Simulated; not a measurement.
# AlClFHO: molecular dynamics

Aim: follow the molecule's vibrations and see whether its bonds hold. The start is relaxed first. Runs: 40 steps of 2 fs under a Langevin thermostat at 400 K; 166 steps of 0.5 fs under a Langevin thermostat at 400 K; 40 steps of 3 fs at constant energy, with velocities drawn for 400 K.

Program: an electronic-structure code. Level of theory: RKS r2SCAN-D4/6-31G. These are calculated values, not measurements.

### 1 The starting structure

Bond lengths: Al1–O2 1.780 Å, O2–H3 1.010 Å, Al1–Cl4 2.230 Å, Al1–F5 1.690 Å. Angles: Al1–O2–H3 109.5°, O2–Al1–Cl4 120.0°, O2–Al1–F5 120.0°, Cl4–Al1–F5 120.0°.

As a file:

```xyz
5

Al    0.0000    0.0000    0.0000
O     0.0000    0.0000    1.7800
H    -0.9095   -0.2814    2.1171
Cl    1.9312    0.0000   -1.1150
F    -1.4635    0.0000   -0.8450
```

### 2 Relaxing the start

File input.yaml:

```yaml
crystal:
  periodic: [false, false, false]
  atoms:
    - { symbol: Al, position_ang: [0.0, 0.0, 0.0] }
    - { symbol: O, position_ang: [0.0, 0.0, 1.78] }
    - { symbol: H, position_ang: [-0.9095, -0.2814, 2.1171] }
    - { symbol: Cl, position_ang: [1.9312, 0.0, -1.115] }
    - { symbol: F, position_ang: [-1.4635, 0.0, -0.845] }
basis:
  gaussian: { orbitals: "6-31G" }
hamiltonian:
  xc: r2scan
  dispersion: d4
relax:
  f_tol: 0.02
  max_steps: 40
output:
  orbitals: {}
```

Run with:

```sh
> dft run input.yaml --threads 1 --pin off --max-ram 2048MiB --backend cpu --events-out ev --progress --plain --runs-dir out
```

The program printed (excerpt; [...] marks lines left out):

```text
Warning: RAYON_NUM_THREADS=1 ignored (pool sized by the plan → 1); use --threads N
[...]
Functional definition: r2SCAN
[...]
517 factors; integrals over basis functions are off by at most 1.3e-4 eV
[...]
mean field -23897.71047113 eV, -878.2246613642 hartree, gradient 1.1e-5 eV, S^2 0.000000; 0 other end points of the search recorded, 0 dependent functions left out
[...]
reference -23897.71048510 eV, -878.2246618773 hartree; 24, 24 occupied and 22, 22 virtual orbitals, 517 factors
relax step   1: F+E_penalty+E_count = -23897.73138595 eV  Δ(F+E_penalty+E_count) = +0.000e0 eV  max|allowed force component| = 1.594e0 eV/Å  Δτ_max = 0.0000 Å  (24 SCF iters, accepted)
[...]
relax step   3: F+E_penalty+E_count = -23897.94883947 eV  Δ(F+E_penalty+E_count) = -1.041e-1 eV  max|allowed force component| = 1.506e0 eV/Å  Δτ_max = 0.2000 Å  (32 SCF iters, accepted)
[...]
relax step   5: F+E_penalty+E_count = -23898.02460769 eV  Δ(F+E_penalty+E_count) = -4.858e-2 eV  max|allowed force component| = 1.515e0 eV/Å  Δτ_max = 0.1999 Å  (27 SCF iters, accepted)
[...]
relax step   7: F+E_penalty+E_count = -23898.05318905 eV  Δ(F+E_penalty+E_count) = -4.616e-3 eV  max|allowed force component| = 4.174e-2 eV/Å  Δτ_max = 0.0302 Å  (25 SCF iters, accepted)
[...]
relax step   9: F+E_penalty+E_count = -23898.05386529 eV  Δ(F+E_penalty+E_count) = -2.076e-4 eV  max|allowed force component| = 5.894e-2 eV/Å  Δτ_max = 0.0207 Å  (25 SCF iters, accepted)
[...]
relax step  10: F+E_penalty+E_count = -23898.05391084 eV  Δ(F+E_penalty+E_count) = -4.555e-5 eV  max|allowed force component| = 1.485e-2 eV/Å  Δτ_max = 0.0046 Å  (22 SCF iters, accepted)
517 factors; integrals over basis functions are off by at most 1.4e-4 eV
mean field -23898.03266143 eV, -878.2365016391 hartree, gradient 1.3e-5 eV, S^2 0.000000; 1 other end points of the search recorded, 0 dependent functions left out
[...]
reference -23898.03267535 eV, -878.2365021507 hartree; 24, 24 occupied and 22, 22 virtual orbitals, 517 factors
Total energy: -23898.05392476 eV, -878.2372830521 hartree
Atom 0 at    -0.096509    -0.033297    -0.061847 Å, force    -0.000763     0.000261    -0.004584 eV/Å
Atom 1 at    -0.309476    -0.120772     1.576198 Å, force     0.000147    -0.000081    -0.003915 eV/Å
Atom 2 at    -0.508240    -0.171905     2.502788 Å, force    -0.002613    -0.000602     0.014851 eV/Å
Atom 3 at     1.879103     0.044118    -0.944205 Å, force     0.004051     0.000280    -0.003726 eV/Å
Atom 4 at    -1.406677     0.000456    -1.135834 Å, force    -0.000823     0.000141    -0.002626 eV/Å
Dipole moment:    -0.190700    -0.037262     0.662477 e Å
```

It took 40 s on 1 thread of Arm Neoverse V1, shared host; peak memory 0.16 GiB.

The steps of the relaxation:

| step | energy from step 1 (eV) | largest force component (eV/Å) |
| --- | --- | --- |
| 1 | 0.0000 | 1.5938 |
| 2 | -0.1134 | 1.4500 |
| 3 | -0.2175 | 1.5059 |
| 4 | -0.2446 | 1.8924 |
| 5 | -0.2932 | 1.5150 |
| 6 | -0.3172 | 0.4708 |
| 7 | -0.3218 | 0.0417 |
| 8 | -0.3223 | 0.0289 |
| 9 | -0.3225 | 0.0589 |
| 10 | -0.3225 | 0.0149 |

Step 1 is the start.

After: Bond lengths: Al1–O2 1.654 Å, O2–H3 0.949 Å, Al1–Cl4 2.165 Å, Al1–F5 1.694 Å. Angles: Al1–O2–H3 175.3°, O2–Al1–Cl4 121.5°, O2–Al1–F5 121.9°, Cl4–Al1–F5 116.5°.

### 3 Run 1

40 steps of 2 fs under a Langevin thermostat at 400 K, from the relaxed start.

File input.yaml:

```yaml
crystal:
  periodic: [false, false, false]
  atoms:
    - { symbol: Al, position_ang: [-0.096509, -0.033297, -0.061847] }
    - { symbol: O, position_ang: [-0.309476, -0.120772, 1.576198] }
    - { symbol: H, position_ang: [-0.50824, -0.171905, 2.502788] }
    - { symbol: Cl, position_ang: [1.879103, 0.044118, -0.944205] }
    - { symbol: F, position_ang: [-1.406677, 0.000456, -1.135834] }
basis:
  gaussian: { orbitals: "6-31G" }
hamiltonian:
  xc: r2scan
  dispersion: d4
md:
  timestep: 2.0
  n_steps: 40
  ensemble: nvt_langevin
  temperature: 400.0
  initial_velocities: maxwell_boltzmann
  seed: 510642
  friction: 0.001
```

Run with:

```sh
> dft run input.yaml --threads 1 --pin off --max-ram 2048MiB --backend cpu --events-out ev --progress --plain --runs-dir out
```

The program printed (excerpt; [...] marks lines left out):

```text
Warning: RAYON_NUM_THREADS=1 ignored (pool sized by the plan → 1); use --threads N
[...]
[... 1 set-up line as earlier in the session ...]
[...]
517 factors; integrals over basis functions are off by at most 1.8e-4 eV
[...]
mean field -23898.03267985 eV, -878.2365023162 hartree, gradient 4.1e-5 eV, S^2 0.000000; 0 other end points of the search recorded, 0 dependent functions left out
[...]
reference -23898.03269375 eV, -878.2365028271 hartree; 24, 24 occupied and 22, 22 virtual orbitals, 517 factors
md step     0: t =     0.00 fs  T =   320.0 K  F+E_penalty+E_count = -23898.05392926 eV  E_kin = 0.206816 eV  (22 SCF iters)
[...]
md step    10: t =    20.00 fs  T =   223.9 K  F+E_penalty+E_count = -23897.89469310 eV  E_kin = 0.144676 eV  (26 SCF iters, 3 dispersion substeps)
[...]
md step    20: t =    40.00 fs  T =   232.9 K  F+E_penalty+E_count = -23897.94137627 eV  E_kin = 0.150527 eV  (26 SCF iters, 3 dispersion substeps)
[...]
md step    30: t =    60.00 fs  T =   236.8 K  F+E_penalty+E_count = -23897.90951892 eV  E_kin = 0.153066 eV  (25 SCF iters, 3 dispersion substeps)
[...]
md step    39: t =    78.00 fs  T =   291.3 K  F+E_penalty+E_count = -23897.94955287 eV  E_kin = 0.188245 eV  (27 SCF iters, 3 dispersion substeps)
[...]
md step    40: t =    80.00 fs  T =   302.6 K  F+E_penalty+E_count = -23898.00492700 eV  E_kin = 0.195582 eV  (23 SCF iters, 3 dispersion substeps)
Total energy: -23898.00494099 eV, -878.2354829319 hartree
Atom 0 at    -0.070963    -0.051356    -0.084573 Å, force     0.084532    -0.111462    -0.935735 eV/Å
Atom 1 at    -0.350702    -0.428779     1.487755 Å, force     0.268170     0.155208    -0.012533 eV/Å
Atom 2 at    -0.839177    -0.764570     2.210858 Å, force    -0.460778    -0.284785     0.907198 eV/Å
Atom 3 at     1.925453     0.244294    -0.837268 Å, force     0.111110     0.118460     0.008668 eV/Å
Atom 4 at    -1.306279    -0.103944    -1.247969 Å, force    -0.003034     0.122579     0.032401 eV/Å
Dipole moment:    -0.341382    -0.095177     0.574593 e Å
```

It took 2.2 min on 1 thread of Arm Neoverse V1, shared host; peak memory 0.11 GiB.

### 4 Frames and traces

One step in 2; energies are changes from step 0:

| time (fs) | T (K) | potential energy change (meV/atom) |
| --- | --- | --- |
| 0.0 | 320 | 0.0 |
| 4.0 | 291 | 4.6 |
| 8.0 | 240 | 21.0 |
| 12.0 | 205 | 26.9 |
| 16.0 | 208 | 28.0 |
| 20.0 | 224 | 31.8 |
| 24.0 | 188 | 32.0 |
| 28.0 | 158 | 36.6 |
| 32.0 | 162 | 39.3 |
| 36.0 | 182 | 25.1 |
| 40.0 | 233 | 22.5 |
| 44.0 | 244 | 28.6 |
| 48.0 | 212 | 27.7 |
| 52.0 | 204 | 35.9 |
| 56.0 | 223 | 33.7 |
| 60.0 | 237 | 28.9 |
| 64.0 | 243 | 27.8 |
| 68.0 | 228 | 22.8 |
| 72.0 | 266 | 24.2 |
| 76.0 | 294 | 21.4 |
| 80.0 | 303 | 9.8 |

time (fs), T (K) and a bar:
```
      0.0        320 ##############################
      4.0        291 #########################
      6.0        235 #################
     10.0        207 ############
     14.0        236 #################
     18.0        275 #######################
     20.0        224 ###############
     24.0        188 #########
     28.0        158 #####
     32.0        162 #####
     34.0        128 
     38.0        146 ###
     42.0        189 ##########
     46.0        208 #############
     48.0        212 #############
     52.0        204 ############
     56.0        223 ###############
     60.0        237 #################
     62.0        294 ##########################
     66.0        294 ##########################
     70.0        298 ###########################
     74.0        299 ###########################
     76.0        294 ##########################
     80.0        303 ###########################
```

### 5 Snapshots as a file

Extended XYZ, with forces in eV/Å:

```xyz
5
time_fs=10.0 T=207 dE=0.1346
Al   -0.064   -0.086   -0.082   -1.853    0.270   -0.797
O    -0.306   -0.135    1.549   -0.637    0.228    2.458
H    -0.599   -0.029    2.493    0.634   -0.307   -2.100
Cl    1.878    0.076   -0.906    0.668   -0.025   -0.348
F    -1.448    0.009   -1.159    1.188   -0.165    0.786
5
time_fs=20.0 T=224 dE=0.1592
Al   -0.084   -0.136   -0.124   -0.580    0.387    0.955
O    -0.294   -0.153    1.544    1.430   -0.708   -3.767
H    -0.648    0.036    2.349   -1.387    0.590    3.220
Cl    1.897    0.105   -0.873    0.394   -0.098   -0.305
F    -1.434    0.012   -1.142    0.143   -0.172   -0.104
5
time_fs=30.0 T=156 dE=0.2084
Al   -0.121   -0.175   -0.137    1.650    0.464    0.773
O    -0.281   -0.169    1.514   -1.298    0.338    2.640
H    -0.754    0.000    2.386    1.173   -0.538   -2.160
Cl    1.924    0.132   -0.847   -0.331   -0.225   -0.101
F    -1.419    0.007   -1.128   -1.193   -0.039   -1.152
5
time_fs=40.0 T=233 dE=0.1126
Al   -0.114   -0.194   -0.122    0.613    0.728   -0.964
O    -0.288   -0.193    1.511   -0.618   -0.178    1.455
H    -0.797   -0.184    2.328    0.366   -0.062   -0.411
Cl    1.943    0.158   -0.831   -0.541   -0.258   -0.015
F    -1.448    0.002   -1.159    0.180   -0.230   -0.066
5
time_fs=50.0 T=205 dE=0.1464
Al   -0.081   -0.183   -0.127   -0.855    0.667   -0.031
O    -0.312   -0.236    1.546    1.253    0.237   -2.525
H    -0.803   -0.426    2.298   -1.222   -0.442    1.944
Cl    1.950    0.183   -0.824   -0.277   -0.170   -0.058
F    -1.452   -0.010   -1.200    1.101   -0.292    0.670
5
time_fs=60.0 T=237 dE=0.1444
Al   -0.078   -0.146   -0.135   -0.349    0.194    0.944
O    -0.328   -0.284    1.552   -1.043   -1.083    1.044
H    -0.838   -0.684    2.330    1.221    1.052   -2.001
Cl    1.947    0.201   -0.826   -0.123   -0.063   -0.066
F    -1.397   -0.038   -1.212    0.294   -0.100    0.080
5
time_fs=70.0 T=298 dE=0.0577
Al   -0.088   -0.101   -0.114    1.026    0.131    0.275
O    -0.333   -0.345    1.513    0.185    0.024   -0.291
H    -0.801   -0.786    2.202   -0.325   -0.181    0.674
Cl    1.938    0.222   -0.834   -0.181    0.002    0.013
F    -1.335   -0.071   -1.215   -0.705    0.024   -0.671
5
time_fs=80.0 T=303 dE=0.0490
Al   -0.071   -0.051   -0.085    0.085   -0.112   -0.936
O    -0.351   -0.429    1.488    0.268    0.155   -0.013
H    -0.839   -0.765    2.211   -0.461   -0.285    0.907
Cl    1.925    0.244   -0.837    0.111    0.118    0.009
F    -1.306   -0.104   -1.248   -0.003    0.123    0.032
```

On run 1: Against a set 400 K the second half averages 251 K, going from 233 to 303 K over that half; 25 meV/atom has gone into potential energy, and a thermostat that acts over some 1000 fs has not made it up in 80 fs. A step of 2 fs is long for atoms as light as 1 u, and this run prints no conserved energy by which to check it. The bonds all hold.

### 6 Run 2

166 steps of 0.5 fs under a Langevin thermostat at 400 K, from the relaxed start.

Changes to input.yaml since step 3:

```diff
@@ -14,4 +14,4 @@
 md:
-  timestep: 2.0
-  n_steps: 40
+  timestep: 0.5
+  n_steps: 166
   ensemble: nvt_langevin
@@ -19,3 +19,3 @@
   initial_velocities: maxwell_boltzmann
-  seed: 510642
-  friction: 0.001
+  seed: 874420
+  friction: 0.01
```

Run with:

```sh
> dft run input.yaml --threads 1 --pin off --max-ram 2048MiB --backend cpu --events-out ev --progress --plain --runs-dir out
```

The program printed (excerpt; [...] marks lines left out):

```text
Warning: RAYON_NUM_THREADS=1 ignored (pool sized by the plan → 1); use --threads N
[...]
[... 1 set-up line as earlier in the session ...]
[...]
517 factors; integrals over basis functions are off by at most 1.8e-4 eV
[...]
mean field -23898.03267985 eV, -878.2365023162 hartree, gradient 4.1e-5 eV, S^2 0.000000; 0 other end points of the search recorded, 0 dependent functions left out
[...]
reference -23898.03269375 eV, -878.2365028271 hartree; 24, 24 occupied and 22, 22 virtual orbitals, 517 factors
md step     0: t =     0.00 fs  T =   320.0 K  F+E_penalty+E_count = -23898.05392926 eV  E_kin = 0.206816 eV  (22 SCF iters)
[...]
md step    21: t =    10.50 fs  T =   191.1 K  F+E_penalty+E_count = -23897.96183409 eV  E_kin = 0.123507 eV  (20 SCF iters)
[...]
md step    42: t =    21.00 fs  T =   353.1 K  F+E_penalty+E_count = -23897.98946774 eV  E_kin = 0.228219 eV  (26 SCF iters)
[...]
md step    63: t =    31.50 fs  T =   217.7 K  F+E_penalty+E_count = -23897.89763587 eV  E_kin = 0.140708 eV  (21 SCF iters)
[...]
md step    82: t =    41.00 fs  T =   367.7 K  F+E_penalty+E_count = -23897.96796324 eV  E_kin = 0.237652 eV  (27 SCF iters)
md step    83: t =    41.50 fs  T =   330.6 K  F+E_penalty+E_count = -23897.96333948 eV  E_kin = 0.213668 eV  (27 SCF iters)
```

[end of part 1 of 2]
